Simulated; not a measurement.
**CH5GeNS: shift of H7 from Ge2 to C3**

Aim: the minimum-energy path and barrier of the shift of H7 from Ge2 to C3. The ends are relaxed first, then joined by a nudged elastic band. SMILES of the start: [NH2][GeH2][CH]=S.

Program: an electronic-structure code. Level of theory: RKS B3LYP/def2-SVP. These are calculated values, not measurements.

**1. The structure to begin with**

Bond lengths: N1–Ge2 1.798 Å, Ge2–C3 1.917 Å, C3–S4 1.490 Å, N1–H5 1.072 Å, N1–H6 1.087 Å, Ge2–H7 1.546 Å, Ge2–H8 1.596 Å, C3–H9 1.081 Å. Angles: N1–Ge2–C3 109.2°, N1–Ge2–H7 110.0°, N1–Ge2–H8 109.0°, C3–Ge2–H7 109.8°, C3–Ge2–H8 110.7°, H7–Ge2–H8 108.2°, Ge2–N1–H5 109.7°, Ge2–N1–H6 110.0°, H5–N1–H6 103.8°, Ge2–C3–S4 116.6°, Ge2–C3–H9 122.9°, S4–C3–H9 120.2°.

Coordinates:

```xyz
9

N    -0.5587    1.0632   -1.1619
Ge    0.5676   -0.1410   -0.4441
C    -0.1189   -0.7142    1.2517
S     0.7251   -1.6685    2.0246
H    -1.5394    0.6371   -1.2419
H    -0.6932    1.8991   -0.4803
H     0.7119   -1.3564   -1.3879
H     2.0052    0.5301   -0.2728
H    -1.0112   -0.2958    1.6954
```

**2. Relaxing end A**

File input.yaml:

```yaml
crystal:
  periodic: [false, false, false]
  atoms:
    - { symbol: "N", position_ang: [-0.5587, 1.0632, -1.1619] }
    - { symbol: Ge, position_ang: [0.5676, -0.141, -0.4441] }
    - { symbol: C, position_ang: [-0.1189, -0.7142, 1.2517] }
    - { symbol: S, position_ang: [0.7251, -1.6685, 2.0246] }
    - { symbol: H, position_ang: [-1.5394, 0.6371, -1.2419] }
    - { symbol: H, position_ang: [-0.6932, 1.8991, -0.4803] }
    - { symbol: H, position_ang: [0.7119, -1.3564, -1.3879] }
    - { symbol: H, position_ang: [2.0052, 0.5301, -0.2728] }
    - { symbol: H, position_ang: [-1.0112, -0.2958, 1.6954] }
basis:
  gaussian: { orbitals: def2-SVP }
hamiltonian:
  xc: b3lyp
relax:
  f_tol: 0.02
  max_steps: 50
```

The run is started by

```
$ dft run input.yaml --threads 2 --pin off --max-ram 3072MiB --backend cpu --events-out ev --progress --plain --runs-dir out
```

The program printed, cut to the lines that bear on the results:

```text
Warning: RAYON_NUM_THREADS=2 ignored (pool sized by the plan → 2); use --threads N
[...]
Functional definition: B3LYP
[...]
1112 factors; integrals over basis functions are off by at most 3.2e-4 eV
[...]
mean field -69949.63827700 eV, -2570.6017931119 hartree, gradient 3.1e-5 eV, S^2 0.000000; 0 other end points of the search recorded, 0 dependent functions left out
[...]
reference -69949.63851821 eV, -2570.6018019763 hartree; 33, 33 occupied and 70, 70 virtual orbitals, 1112 factors
relax step   1: F+E_penalty+E_count = -69949.63827700 eV  Δ(F+E_penalty+E_count) = +0.000e0 eV  max|allowed force component| = 5.485e0 eV/Å  Δτ_max = 0.0000 Å  (28 SCF iters, accepted)
[...]
relax step   6: F+E_penalty+E_count = -69950.53429809 eV  Δ(F+E_penalty+E_count) = -1.370e-3 eV  max|allowed force component| = 3.872e-2 eV/Å  Δτ_max = 0.0318 Å  (32 SCF iters, accepted)
[...]
relax step  11: F+E_penalty+E_count = -69950.53514281 eV  Δ(F+E_penalty+E_count) = -3.282e-4 eV  max|allowed force component| = 1.049e-1 eV/Å  Δτ_max = 0.0187 Å  (28 SCF iters, accepted)
[...]
relax step  16: F+E_penalty+E_count = -69950.53591218 eV  Δ(F+E_penalty+E_count) = -1.183e-4 eV  max|allowed force component| = 1.265e-2 eV/Å  Δτ_max = 0.0086 Å  (26 SCF iters, accepted)
[...]
relax step  20: F+E_penalty+E_count = -69950.53734052 eV  Δ(F+E_penalty+E_count) = -3.654e-4 eV  max|allowed force component| = 1.074e-1 eV/Å  Δτ_max = 0.0633 Å  (31 SCF iters, accepted)
relax step  21: F+E_penalty+E_count = -69950.53767068 eV  Δ(F+E_penalty+E_count) = -3.302e-4 eV  max|allowed force component| = 1.026e-1 eV/Å  Δτ_max = 0.0172 Å  (27 SCF iters, accepted)
```

**3. More of the same log: end point A relaxed**

The log, continued, cut to the lines that bear on the results:

```text
relax step  22: F+E_penalty+E_count = -69950.53818381 eV  Δ(F+E_penalty+E_count) = -5.131e-4 eV  max|allowed force component| = 3.922e-2 eV/Å  Δτ_max = 0.0284 Å  (29 SCF iters, accepted)
[...]
relax step  24: F+E_penalty+E_count = -69950.53881291 eV  Δ(F+E_penalty+E_count) = -6.078e-4 eV  max|allowed force component| = 8.507e-2 eV/Å  Δτ_max = 0.0643 Å  (31 SCF iters, accepted)
[...]
relax step  26: F+E_penalty+E_count = -69950.53970412 eV  Δ(F+E_penalty+E_count) = -8.322e-4 eV  max|allowed force component| = 9.702e-2 eV/Å  Δτ_max = 0.0069 Å  (27 SCF iters, accepted)
[...]
relax step  28: F+E_penalty+E_count = -69950.54037780 eV  Δ(F+E_penalty+E_count) = -6.737e-4 eV  max|allowed force component| = 1.911e-2 eV/Å  Δτ_max = 0.0223 Å  (30 SCF iters, accepted)
[...]
Total energy: -69950.54167464 eV, -2570.6349923629 hartree
Atom 0 at    -0.663175     1.000506    -1.244080 Å, force    -0.011359     0.016654     0.005388 eV/Å
Atom 1 at     0.594522    -0.051445    -0.394095 Å, force    -0.001976    -0.016174     0.000662 eV/Å
Atom 2 at     0.041864    -0.736830     1.389883 Å, force    -0.000438     0.016672    -0.004657 eV/Å
Atom 3 at     0.170491    -2.289547     1.846486 Å, force    -0.005911    -0.005851     0.004849 eV/Å
Atom 4 at    -1.557872     0.549358    -1.428001 Å, force     0.007692    -0.003339     0.002335 eV/Å
Atom 5 at    -0.837357     1.905822    -0.810883 Å, force    -0.001074    -0.003143    -0.005166 eV/Å
Atom 6 at     0.880424    -1.273192    -1.281678 Å, force     0.011613     0.002372    -0.003816 eV/Å
Atom 7 at     1.835636     0.847669    -0.195283 Å, force    -0.004797    -0.002594    -0.000983 eV/Å
Atom 8 at    -0.376131     0.001259     2.100451 Å, force     0.006250    -0.004598     0.001388 eV/Å
Dipole moment:    -0.238247     0.367031     0.012179 e Å
```

It took 74 s on 2 threads of Arm Neoverse V2, shared host; peak memory 0.24 GiB.

Step by step, one in 2:

```
step  energy from step 1 (eV)  largest force component (eV/Å)
   1                   0.0000                          5.4854
   3                  -0.7895                          1.3642
   5                  -0.8947                          0.0876
   7                  -0.8963                          0.0042
   9                  -0.8965                          0.0746
  11                  -0.8969                          0.1049
  13                  -0.8975                          0.0374
 15x                  -0.8969                          0.0854
  17                  -0.8981                          0.0686
  19                  -0.8987                          0.0516
  21                  -0.8994                          0.1026
  23                  -0.8999                          0.0362
  25                  -0.9006                          0.2261
 27x                  -0.9011                          0.1581
  29                  -0.9026                          0.0205
  31                  -0.9031                          0.0167
```

Step 1 is the start. 5 steps were tried and not accepted (marked x).

After: Bond lengths: N1–Ge2 1.847 Å, Ge2–C3 1.989 Å, C3–S4 1.624 Å, N1–H5 1.019 Å, N1–H6 1.019 Å, Ge2–H7 1.537 Å, Ge2–H8 1.545 Å, C3–H9 1.107 Å. Angles: N1–Ge2–C3 114.8°, N1–Ge2–H7 108.3°, N1–Ge2–H8 105.9°, C3–Ge2–H7 107.2°, C3–Ge2–H8 107.9°, H7–Ge2–H8 112.8°, Ge2–N1–H5 115.4°, Ge2–N1–H6 115.3°, H5–N1–H6 108.7°, Ge2–C3–S4 124.0°, Ge2–C3–H9 116.8°, S4–C3–H9 119.2°.

**4. Relaxing end B**

The second end starts from a geometry with the move made by hand.

input.yaml: that of step 2 with these lines changed.

```diff
@@ -9,3 +9,3 @@
     - { symbol: H, position_ang: [-0.6932, 1.8991, -0.4803] }
-    - { symbol: H, position_ang: [0.7119, -1.3564, -1.3879] }
+    - { symbol: H, position_ang: [-0.74795, -1.16849, 0.48618] }
     - { symbol: H, position_ang: [2.0052, 0.5301, -0.2728] }
```

The run is started by

```
$ dft run input.yaml --threads 2 --pin off --max-ram 3072MiB --backend cpu --events-out ev --progress --plain --runs-dir out
```

The program printed, cut to the lines that bear on the results:

```text
Warning: RAYON_NUM_THREADS=2 ignored (pool sized by the plan → 2); use --threads N
[...]
[... 1 set-up line as earlier in the session ...]
[...]
1111 factors; integrals over basis functions are off by at most 3.1e-4 eV
[...]
mean field -69945.89421563 eV, -2570.4642013946 hartree, gradient 2.0e-5 eV, S^2 0.000000; 1 other end points of the search recorded, 0 dependent functions left out
[...]
reference -69945.89443936 eV, -2570.4642096165 hartree; 33, 33 occupied and 70, 70 virtual orbitals, 1111 factors
relax step   1: F+E_penalty+E_count = -69945.89421563 eV  Δ(F+E_penalty+E_count) = +0.000e0 eV  max|allowed force component| = 7.671e0 eV/Å  Δτ_max = 0.0000 Å  (97 SCF iters, accepted)
[...]
relax step   7: F+E_penalty+E_count = -69948.97842668 eV  Δ(F+E_penalty+E_count) = -2.514e-1 eV  max|allowed force component| = 1.882e0 eV/Å  Δτ_max = 0.2000 Å  (33 SCF iters, accepted)
[...]
relax step  13: F+E_penalty+E_count = -69950.46676860 eV  Δ(F+E_penalty+E_count) = -8.121e-2 eV  max|allowed force component| = 3.484e-1 eV/Å  Δτ_max = 0.1398 Å  (33 SCF iters, accepted)
[...]
relax step  19: F+E_penalty+E_count = -69950.54106191 eV  Δ(F+E_penalty+E_count) = -9.291e-4 eV  max|allowed force component| = 1.743e-2 eV/Å  Δτ_max = 0.0408 Å  (31 SCF iters, accepted)
[...]
relax step  25: F+E_penalty+E_count = -69950.54287653 eV  Δ(F+E_penalty+E_count) = -4.414e-4 eV  max|allowed force component| = 7.755e-2 eV/Å  Δτ_max = 0.0580 Å  (33 SCF iters, accepted)
relax step  26: F+E_penalty+E_count = -69950.54311379 eV  Δ(F+E_penalty+E_count) = -2.373e-4 eV  max|allowed force component| = 8.525e-2 eV/Å  Δτ_max = 0.0311 Å  (32 SCF iters, accepted)
relax step  27: F+E_penalty+E_count = -69950.54333723 eV  Δ(F+E_penalty+E_count) = -2.234e-4 eV  max|allowed force component| = 8.799e-2 eV/Å  Δτ_max = 0.0353 Å  (31 SCF iters, accepted)
```

**5. The log goes on: end point B relaxed**

Output, continued, cut to the lines that bear on the results:

```text
relax step  28: F+E_penalty+E_count = -69950.54326952 eV  Δ(F+E_penalty+E_count) = +6.771e-5 eV  max|allowed force component| = 1.005e-1 eV/Å  Δτ_max = 0.0478 Å  (33 SCF iters, rejected (line search))
[...]
relax step  34: F+E_penalty+E_count = -69950.54408023 eV  Δ(F+E_penalty+E_count) = -6.506e-5 eV  max|allowed force component| = 3.943e-2 eV/Å  Δτ_max = 0.0206 Å  (28 SCF iters, accepted)
[...]
relax step  35: F+E_penalty+E_count = -69950.54415244 eV  Δ(F+E_penalty+E_count) = -7.221e-5 eV  max|allowed force component| = 1.177e-2 eV/Å  Δτ_max = 0.0089 Å  (26 SCF iters, accepted)
1111 factors; integrals over basis functions are off by at most 8.2e-4 eV
[...]
mean field -69950.54415244 eV, -2570.6350834204 hartree, gradient 2.6e-5 eV, S^2 0.000000; 1 other end points of the search recorded, 0 dependent functions left out
[...]
reference -69950.54440149 eV, -2570.6350925729 hartree; 33, 33 occupied and 70, 70 virtual orbitals, 1111 factors
Total energy: -69950.54440149 eV, -2570.6350925729 hartree
Atom 0 at    -0.590884     1.191445    -0.963192 Å, force     0.001146    -0.003892     0.008640 eV/Å
Atom 1 at     0.221009    -0.339008    -0.315812 Å, force    -0.006275     0.002459    -0.003469 eV/Å
Atom 2 at    -0.171632    -0.697667     1.599686 Å, force     0.006508     0.008416    -0.011767 eV/Å
Atom 3 at     0.917091    -0.557317     2.796556 Å, force     0.004441    -0.000093     0.007370 eV/Å
Atom 4 at    -1.607170     1.146386    -1.021997 Å, force     0.004236    -0.000529    -0.000740 eV/Å
Atom 5 at    -0.334034     2.047620    -0.473584 Å, force    -0.000399    -0.001673    -0.002519 eV/Å
Atom 6 at    -0.336454    -1.505832    -1.161917 Å, force     0.001196     0.000427    -0.001338 eV/Å
Atom 7 at     1.741847    -0.164229    -0.453171 Å, force    -0.001670    -0.000267     0.000401 eV/Å
Atom 8 at    -1.211225    -0.979887     1.850309 Å, force    -0.009184    -0.004848     0.003422 eV/Å
Dipole moment:    -0.365034     0.106472    -0.096902 e Å
```

Run time: 92 s. Hardware: 2 threads of Arm Neoverse V2, shared host; peak memory 0.24 GiB.

Step by step, one in 2:

```
step  energy from step 1 (eV)  largest force component (eV/Å)
   1                   0.0000                          7.6714
   3                  -2.0650                          1.3524
   5                  -2.5965                          0.8216
   7                  -3.0842                          1.8816
   9                  -3.9011                          0.9935
  11                  -4.4105                          0.4101
  13                  -4.5726                          0.3484
  15                  -4.6277                          0.1944
  17                  -4.6459                          0.0465
  19                  -4.6468                          0.0174
  21                  -4.6474                          0.0475
  23                  -4.6480                          0.0701
  25                  -4.6487                          0.0775
  27                  -4.6491                          0.0880
 29x                  -4.6484                          0.2372
  31                  -4.6496                          0.0250
  33                  -4.6498                          0.0604
  35                  -4.6499                          0.0118
```

Step 1 is the start. 4 steps were tried and not accepted (marked x).

After: Bond lengths: N1–Ge2 1.849 Å, Ge2–C3 1.988 Å, C3–S4 1.624 Å, N1–H5 1.019 Å, N1–H6 1.019 Å, Ge2–H7 1.545 Å, Ge2–H8 1.537 Å, C3–H9 1.106 Å. Angles: N1–Ge2–C3 113.6°, N1–Ge2–H7 106.0°, N1–Ge2–H8 108.0°, C3–Ge2–H7 108.7°, C3–Ge2–H8 107.6°, H7–Ge2–H8 113.2°, Ge2–N1–H5 114.9°, Ge2–N1–H6 114.6°, H5–N1–H6 108.4°, Ge2–C3–S4 124.2°, Ge2–C3–H9 116.7°, S4–C3–H9 119.0°.

Pairs that crossed the distance rule for bonds on the way: came closer Ge2–H7; moved apart C3–H7.

**6. Nudged elastic band**

crystal.atoms is end A as relaxed above, and neb.final_atoms is end B, turned to lie on A. With 9 inner images the band has 11 in all. The start path is listed, through a guess of the saddle.

File input.yaml:

```yaml
crystal:
  periodic: [false, false, false]
  atoms:
    - { symbol: "N", position_ang: [-0.663175, 1.000506, -1.24408] }
    - { symbol: Ge, position_ang: [0.594522, -0.051445, -0.394095] }
    - { symbol: C, position_ang: [0.041864, -0.73683, 1.389883] }
    - { symbol: S, position_ang: [0.170491, -2.289547, 1.846486] }
    - { symbol: H, position_ang: [-1.557872, 0.549358, -1.428001] }
    - { symbol: H, position_ang: [-0.837357, 1.905822, -0.810883] }
    - { symbol: H, position_ang: [0.880424, -1.273192, -1.281678] }
    - { symbol: H, position_ang: [1.835636, 0.847669, -0.195283] }
    - { symbol: H, position_ang: [-0.376131, 0.001259, 2.100451] }
basis:
  gaussian: { orbitals: def2-SVP }
hamiltonian:
  xc: b3lyp
neb:
  order_check: false
  images: 9
  f_tol: 0.05
  max_iterations: 60
  final_atoms:
    - { symbol: "N", position_ang: [-0.57346741, 1.15374979, -1.12399532] }
    - { symbol: Ge, position_ang: [0.56773878, -0.14049023, -0.45830116] }
    - { symbol: C, position_ang: [-0.02445467, -0.90530489, 1.27844904] }
    - { symbol: S, position_ang: [0.72015375, -0.63518212, 2.696231] }
    - { symbol: H, position_ang: [-1.48894841, 0.81175996, -1.41254872] }
    - { symbol: H, position_ang: [-0.70794253, 1.95684398, -0.51106816] }
    - { symbol: H, position_ang: [0.59137396, -1.26925479, -1.5135115] }
    - { symbol: H, position_ang: [1.94304633, 0.50838547, -0.23502353] }
    - { symbol: H, position_ang: [-0.93909779, -1.52690717, 1.26256836] }
  initial_path:
    images:
      - { positions_ang: [[-0.663175, 1.000506, -1.24408], [0.594522, -0.051445, -0.394095], [0.041864, -0.73683, 1.389883], [0.170491, -2.289547, 1.846486], [-1.557872, 0.549358, -1.428001], [-0.837357, 1.905822, -0.810883], [0.880424, -1.273192, -1.281678], [1.835636, 0.847669, -0.195283], [-0.376131, 0.001259, 2.100451]] }
      - { positions_ang: [[-0.63230826, 1.02187785, -1.2455364], [0.61403298, -0.05090192, -0.43062231], [0.03246155, -0.75184949, 1.31948326], [0.31446751, -2.18134049, 1.83190428], [-1.53505172, 0.56072379, -1.42395338], [-0.81859412, 1.89900199, -0.75172775], [0.72404613, -1.26692172, -1.07709742], [1.87977976, 0.8236971, -0.21425065], [-0.49043182, -0.1006871, 1.97460037]] }
      - { positions_ang: [[-0.60144153, 1.0432497, -1.2469928], [0.63354396, -0.05035884, -0.46714961], [0.02305909, -0.76686898, 1.24908351], [0.45844402, -2.07313398, 1.81732256], [-1.51223145, 0.57208959, -1.41990576], [-0.79983124, 1.89218197, -0.6925725], [0.56766826, -1.26065144, -0.87251684], [1.92392353, 0.79972519, -0.2332183], [-0.60473263, -0.2026332, 1.84874974]] }
      - { positions_ang: [[-0.57057479, 1.06462155, -1.2484492], [0.65305494, -0.04981576, -0.50367692], [0.01365664, -0.78188847, 1.17868377], [0.60242053, -1.96492747, 1.80274084], [-1.48941117, 0.58345538, -1.41585814], [-0.78106837, 1.88536196, -0.63341725], [0.41129039, -1.25438116, -0.66793625], [1.96806729, 0.77575329, -0.25218595], [-0.71903345, -0.30457931, 1.72289911]] }
      - { positions_ang: [[-0.53970806, 1.0859934, -1.2499056], [0.67256592, -0.04927269, -0.54020423], [0.00425418, -0.79690796, 1.10828403], [0.74639703, -1.85672096, 1.78815912], [-1.46659089, 0.59482117, -1.41181052], [-0.76230549, 1.87854194, -0.574262], [0.25491252, -1.24811087, -0.46335567], [2.01221106, 0.75178138, -0.2711536], [-0.83333427, -0.40652541, 1.59704847]] }
      - { positions_ang: [[-0.50884132, 1.10736525, -1.25136201], [0.6920769, -0.04872961, -0.57673153], [-0.00514827, -0.81192745, 1.03788429], [0.89037354, -1.74851446, 1.77357741], [-1.44377062, 0.60618696, -1.4077629], [-0.74354261, 1.87172193, -0.51510675], [0.09853464, -1.24184059, -0.25877509], [2.05635482, 0.72780948, -0.29012125], [-0.94763509, -0.50847151, 1.47119784]] }
      - { positions_ang: [[-0.52176654, 1.11664216, -1.22588867], [0.66720927, -0.06708173, -0.55304546], [-0.00900955, -0.83060294, 1.08599724], [0.85632958, -1.52584799, 1.95810812], [-1.45280617, 0.64730156, -1.40872006], [-0.73642259, 1.88874634, -0.51429903], [0.19710251, -1.24732343, -0.50972237], [2.03369312, 0.68392468, -0.27910171], [-0.94592763, -0.71215864, 1.42947195]] }
      - { positions_ang: [[-0.53469176, 1.12591907, -1.20041533], [0.64234165, -0.08543385, -0.52935938], [-0.01287083, -0.84927843, 1.13411019], [0.82228562, -1.30318152, 2.14263884], [-1.46184173, 0.68841616, -1.40967723], [-0.72930258, 1.90577075, -0.51349132], [0.29567037, -1.25280627, -0.76066965], [2.01103142, 0.64003988, -0.26808216], [-0.94422017, -0.91584578, 1.38774605]] }
      - { positions_ang: [[-0.54761698, 1.13519597, -1.17494199], [0.61747403, -0.10378598, -0.50567331], [-0.01673211, -0.86795392, 1.18222314], [0.78824166, -1.08051506, 2.32716956], [-1.47087729, 0.72953076, -1.41063439], [-0.72218256, 1.92279516, -0.5126836], [0.39423824, -1.25828911, -1.01161694], [1.98836973, 0.59615507, -0.25706262], [-0.94251271, -1.11953291, 1.34602015]] }
      - { positions_ang: [[-0.56054219, 1.14447288, -1.14946865], [0.5926064, -0.1221381, -0.48198724], [-0.02059339, -0.8866294, 1.23033609], [0.75419771, -0.85784859, 2.51170028], [-1.47991285, 0.77064536, -1.41159156], [-0.71506255, 1.93981957, -0.51187588], [0.4928061, -1.26377195, -1.26256422], [1.96570803, 0.55227027, -0.24604308], [-0.94080525, -1.32322004, 1.30429425]] }
      - { positions_ang: [[-0.57346741, 1.15374979, -1.12399532], [0.56773878, -0.14049023, -0.45830116], [-0.02445467, -0.90530489, 1.27844904], [0.72015375, -0.63518212, 2.696231], [-1.48894841, 0.81175996, -1.41254872], [-0.70794253, 1.95684398, -0.51106816], [0.59137396, -1.26925479, -1.5135115], [1.94304633, 0.50838547, -0.23502353], [-0.93909779, -1.52690717, 1.26256836]] }
```

The run is started by

```
$ dft run input.yaml --threads 2 --pin off --max-ram 3072MiB --backend cpu --events-out ev --progress --plain --runs-dir out
```

The program printed, cut to the lines that bear on the results:

```text
Warning: RAYON_NUM_THREADS=2 ignored (pool sized by the plan → 2); use --threads N
[...]
[... 1 set-up line as earlier in the session ...]
[...]
1107 factors; integrals over basis functions are off by at most 4.1e-4 eV
[...]
mean field -69950.54142133 eV, -2570.6349830541 hartree, gradient 3.3e-5 eV, S^2 0.000000; 0 other end points of the search recorded, 0 dependent functions left out
[...]
reference -69950.54166933 eV, -2570.6349921676 hartree; 33, 33 occupied and 70, 70 virtual orbitals, 1107 factors
1107 factors; integrals over basis functions are off by at most 8.0e-4 eV
[...]
mean field -69950.54416880 eV, -2570.6350840216 hartree, gradient 4.5e-5 eV, S^2 0.000000; 0 other end points of the search recorded, 0 dependent functions left out
[...]
reference -69950.54441729 eV, -2570.6350931536 hartree; 33, 33 occupied and 70, 70 virtual orbitals, 1107 factors
[...]
Total energy: -69950.53408020 eV, -2570.6347132722 hartree
Atom 0 at    -0.623209     1.110435    -1.195688 Å, force     0.029325    -0.030547     0.020316 eV/Å
Atom 1 at     0.521266    -0.121585    -0.431598 Å, force    -0.018773     0.021678    -0.013684 eV/Å
Atom 2 at     0.006419    -0.775886     1.379897 Å, force     0.001242    -0.015056     0.017230 eV/Å
Atom 3 at     0.915327    -1.830582     2.215428 Å, force    -0.007338     0.012835    -0.011883 eV/Å
Atom 4 at    -1.554589     0.766125    -1.420494 Å, force    -0.004774     0.009526     0.001263 eV/Å
Atom 5 at    -0.707186     2.000723    -0.708690 Å, force    -0.004049    -0.005000    -0.004439 eV/Å
Atom 6 at     0.564800    -1.342486    -1.370352 Å, force    -0.000172     0.004277     0.004557 eV/Å
Atom 7 at     1.902563     0.547737    -0.305677 Å, force    -0.003014     0.000043    -0.000937 eV/Å
Atom 8 at    -0.936988    -0.400881     1.819974 Å, force     0.007552     0.002243    -0.012423 eV/Å
Dipole moment:    -0.380896     0.280762    -0.049679 e Å
this run last wrote the band of iteration 15 to <dir>
```

It took 5.2 min on 2 threads of Arm Neoverse V2, shared host; peak memory 0.24 GiB.

(Part 1 of 2 ends here.)
